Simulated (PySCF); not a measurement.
# C₄H₁₁NSi: a tour of settings, part 2 of 2

PySCF 2.14.0. Atoms count from 0. Earlier steps stand in the parts before.

## 5. NMR shieldings: PW91/6-31G in water

What the job is given:

```
{"job": {"kind": "nmr", "xc": "PW91", "basis": "6-31G", "solvent": "water", "pop": false, "scf": {"guess": "atom"}}, "charge": 0, "multiplicity": 1}
Si     2.667877    -0.419414    -0.667419
N      1.247714    -0.583234     0.277629
C      0.316479     0.490425     0.536747
C     -1.093960    -0.035325     0.676840
C     -2.255913     0.805446     0.242429
C     -1.863677    -0.398886    -0.556705
H      3.689750     0.483645    -0.109232
H      3.200417    -1.775867    -0.759950
H      2.239854     0.124101    -1.958292
H      1.219917    -1.284294     1.002093
H      0.368571     1.184065    -0.304750
H      0.593375     1.047285     1.446800
H     -1.236364    -0.662042     1.550045
H     -3.165322     0.763542     0.822498
H     -2.048828     1.781876    -0.168558
H     -1.380805    -0.243575    -1.508922
H     -2.506083    -1.265717    -0.531162
```

Level: GIAO PW91/6-31G NMR shielding, non-relativistic, IEF-PCM water.

Output:

```text
final grid: 126848 points
cycle   1  E = -502.5369615400  dE =  1.671e+00  |g| = 1.375e+00  |ddm| = 4.100e+00
cycle   2  E = -501.2027071391  dE =  1.334e+00  |g| = 2.465e+00  |ddm| = 5.983e+00
cycle   3  E = -502.9828845120  dE = -1.780e+00  |g| = 4.203e-01  |ddm| = 5.385e+00
cycle   4  E = -503.0199509459  dE = -3.707e-02  |g| = 1.749e-01  |ddm| = 6.676e-01
cycle   5  E = -503.0277370303  dE = -7.786e-03  |g| = 1.951e-02  |ddm| = 2.382e-01
cycle   6  E = -503.0278657241  dE = -1.287e-04  |g| = 6.263e-03  |ddm| = 4.580e-02
cycle   7  E = -503.0278771729  dE = -1.145e-05  |g| = 1.933e-03  |ddm| = 9.612e-03
cycle   8  E = -503.0278781225  dE = -9.496e-07  |g| = 4.384e-04  |ddm| = 2.562e-03
cycle   9  E = -503.0278781830  dE = -6.051e-08  |g| = 5.328e-05  |ddm| = 5.964e-04
cycle  10  E = -503.0278781836  dE = -5.726e-10  |g| = 2.654e-05  |ddm| = 7.390e-05
converged SCF energy = -503.0278781836

GIAO shielding tensors (ppm)
atom      isotropic    diamagn.    paramagn.     s11        s22        s33       span
  0 Si     460.384     882.121    -421.738    409.678    434.247    537.227    127.550
  1 N      254.198     323.110     -68.912    218.384    236.736    307.473     89.090
  2 C      142.951     240.993     -98.042    120.303    138.868    169.682     49.378
  3 C      176.280     243.081     -66.801    142.261    170.221    216.357     74.096
  4 C      188.980     256.536     -67.555    163.391    187.102    216.448     53.057
  5 C      189.808     252.697     -62.889    159.806    187.749    221.869     62.063
  6 H       28.085      28.972      -0.887     23.406     25.853     34.996     11.590
  7 H       28.406      29.873      -1.467     24.143     26.472     34.604     10.461
  8 H       28.444      29.820      -1.376     23.572     27.941     33.821     10.249
  9 H       33.652      32.956       0.696     23.465     32.478     45.014     21.549
 10 H       31.096      31.195      -0.099     25.116     33.786     34.387      9.271
 11 H       29.012      29.705      -0.694     22.808     29.836     34.391     11.583
 12 H       31.740      30.724       1.016     25.362     30.173     39.684     14.323
 13 H       32.153      31.189       0.965     26.437     28.117     41.906     15.468
 14 H       32.473      31.641       0.832     26.443     30.596     40.380     13.936
 15 H       32.376      31.551       0.825     27.066     30.174     39.889     12.823
 16 H       32.205      31.185       1.020     26.754     28.043     41.817     15.063
```

Wall time 6.9 s (1 thread of Arm Neoverse V2, shared host); peak memory 0.7 GiB.

Key values: σ C2 143.0, C3 176.3, C4 189.4, Si0 460.4, H6 28.31, H10 30.05 ppm (means over like atoms).

## 6. Shielding tensors: wB97X/pcSseg-1

Settings changed since step 5:

```diff
@@ -1,2 +1,2 @@
-{"job": {"kind": "nmr", "xc": "PW91", "basis": "6-31G", "solvent": "water", "pop": false, "scf": {"guess": "atom"}}, "charge": 0, "multiplicity": 1}
+{"job": {"kind": "nmr", "xc": "wB97X", "basis": "pcSseg-1", "pop": false, "scf": {"max_cycle": 80}}, "charge": 4, "multiplicity": 1}
 Si     2.667877    -0.419414    -0.667419
```

With the program's defaults for keys left out, this is: GIAO wB97X/pcSseg-1 NMR shielding, non-relativistic, gas phase.

Output:

```text
final grid: 126848 points
cycle   1  E = -499.9529101260  dE =  4.114e+00  |g| = 1.231e+00  |ddm| = 3.436e+00
cycle   2  E = -498.2518342047  dE =  1.701e+00  |g| = 2.378e+00  |ddm| = 2.474e+00
cycle   3  E = -500.3516073222  dE = -2.100e+00  |g| = 5.630e-01  |ddm| = 2.083e+00
cycle   4  E = -500.4831862236  dE = -1.316e-01  |g| = 2.219e-01  |ddm| = 6.529e-01
cycle   5  E = -500.4998090824  dE = -1.662e-02  |g| = 1.231e-01  |ddm| = 2.460e-01
cycle   6  E = -500.5065017602  dE = -6.693e-03  |g| = 3.863e-02  |ddm| = 1.380e-01
cycle   7  E = -500.5085582494  dE = -2.056e-03  |g| = 3.252e-02  |ddm| = 8.114e-02
cycle   8  E = -500.5104223513  dE = -1.864e-03  |g| = 2.367e-02  |ddm| = 8.296e-02
cycle   9  E = -500.5125781984  dE = -2.156e-03  |g| = 1.847e-02  |ddm| = 1.278e-01
cycle  10  E = -500.5135150216  dE = -9.368e-04  |g| = 1.435e-02  |ddm| = 6.833e-02
[... 60 cycles left out ...]
cycle  71  E = -500.5184956123  dE =  1.712e-05  |g| = 6.525e-03  |ddm| = 1.587e-02
cycle  72  E = -500.5186022430  dE = -1.066e-04  |g| = 3.697e-03  |ddm| = 1.050e-01
cycle  73  E = -500.5186177941  dE = -1.555e-05  |g| = 4.853e-03  |ddm| = 2.017e-02
cycle  74  E = -500.5187415494  dE = -1.238e-04  |g| = 6.818e-03  |ddm| = 1.180e-01
cycle  75  E = -500.5186137145  dE =  1.278e-04  |g| = 6.647e-03  |ddm| = 1.167e-01
cycle  76  E = -500.5185670927  dE =  4.662e-05  |g| = 9.634e-03  |ddm| = 3.629e-02
cycle  77  E = -500.5185233558  dE =  4.374e-05  |g| = 9.928e-03  |ddm| = 4.649e-02
cycle  78  E = -500.5186144549  dE = -9.110e-05  |g| = 7.307e-03  |ddm| = 8.676e-02
cycle  79  E = -500.5186374315  dE = -2.298e-05  |g| = 7.131e-03  |ddm| = 2.276e-02
cycle  80  E = -500.5186017663  dE =  3.567e-05  |g| = 4.754e-03  |ddm| = 4.526e-02
SCF not converged, last energy = -500.5186017663
```

It took 56 s on 1 thread of Arm Neoverse V2, shared host; peak memory 0.78 GiB.

**What went wrong.** After 80 cycles the gradient is still 4.8e-03. Numbers printed on the way are no properties of the molecule.

## 7. Side by side: NMR shifts

Isotropic shieldings (ppm) of some atoms, chosen among heavy atoms and hydrogens apart, means over like atoms, with basis size and wall time:

```
                run     C2     C3     C4     H6     H9    Si0     N1  functions   time
      PBE0/pcSseg-1  132.9  168.1  180.8  27.07  32.06  406.4  243.4        164   15 s
PW91/6-31G in water  143.0  176.3  189.4  28.31  33.65  460.4  254.2         80  6.9 s
```

## 8. What came out

The summary covers parts 1 to 2.

```
                                                               quantity                                            value
                                            lowest singlet (PBE0/6-31G)                      5.80 eV (214 nm), f = 0.017
                               brightest single state of those computed                      state 5, 8.26 eV, f = 0.103
                                                         lowest triplet                                          5.38 eV
                                  surface potential, least and greatest                               -1.51 V and 1.34 V
13C shifts against TMS (PBE0/pcSseg-1, means over atoms taken as alike)                              54.0, 18.8, 6.1 ppm
 1H shifts against TMS (PBE0/pcSseg-1, means over atoms taken as alike)          4.64, 2.66, 0.72, 0.51, 0.21, -0.34 ppm
                                29Si shifts against TMS (PBE0/pcSseg-1)                                        -57.3 ppm
                                 15N shifts against NH3 (PBE0/pcSseg-1)                                         24.4 ppm
                                          range of the shielding of Si0                               406.4 to 460.4 ppm
                                          property runs in this session  5, of which 2 failed and 0 gave unsound results
```

**Reading.** Single values in the summary come from the first run of each kind that ended normally (PBE0/6-31G; PBE0/pcSseg-1), which need not be the best level. The lowest singlet, at 5.80 eV, is HOMO→LUMO 0.99 and is weak; of the 12 states computed, the strongest absorption comes from state 5 at 8.26 eV. The lowest triplet lies 0.42 eV below the lowest singlet. States above −ε(HOMO) lie where TDDFT describes them poorly and they hang on the basis; the brightest is among them. The basis of PBE0/6-31G has no diffuse functions, so Rydberg states are missing and the high states are unreliable. C2 (sp3 CH2 bonded to N) lies farthest downfield among carbon, at 54.0 ppm; deshielded by the electronegative neighbour. At PBE0/pcSseg-1: The widest tensor belongs to Si0: span 123 ppm, with a paramagnetic part of -474 ppm. In ppm, Si0 moves most: its shielding spreads over 54.0 ppm, from 406.4 (PBE0/pcSseg-1) to 460.4 (PW91/6-31G in water).
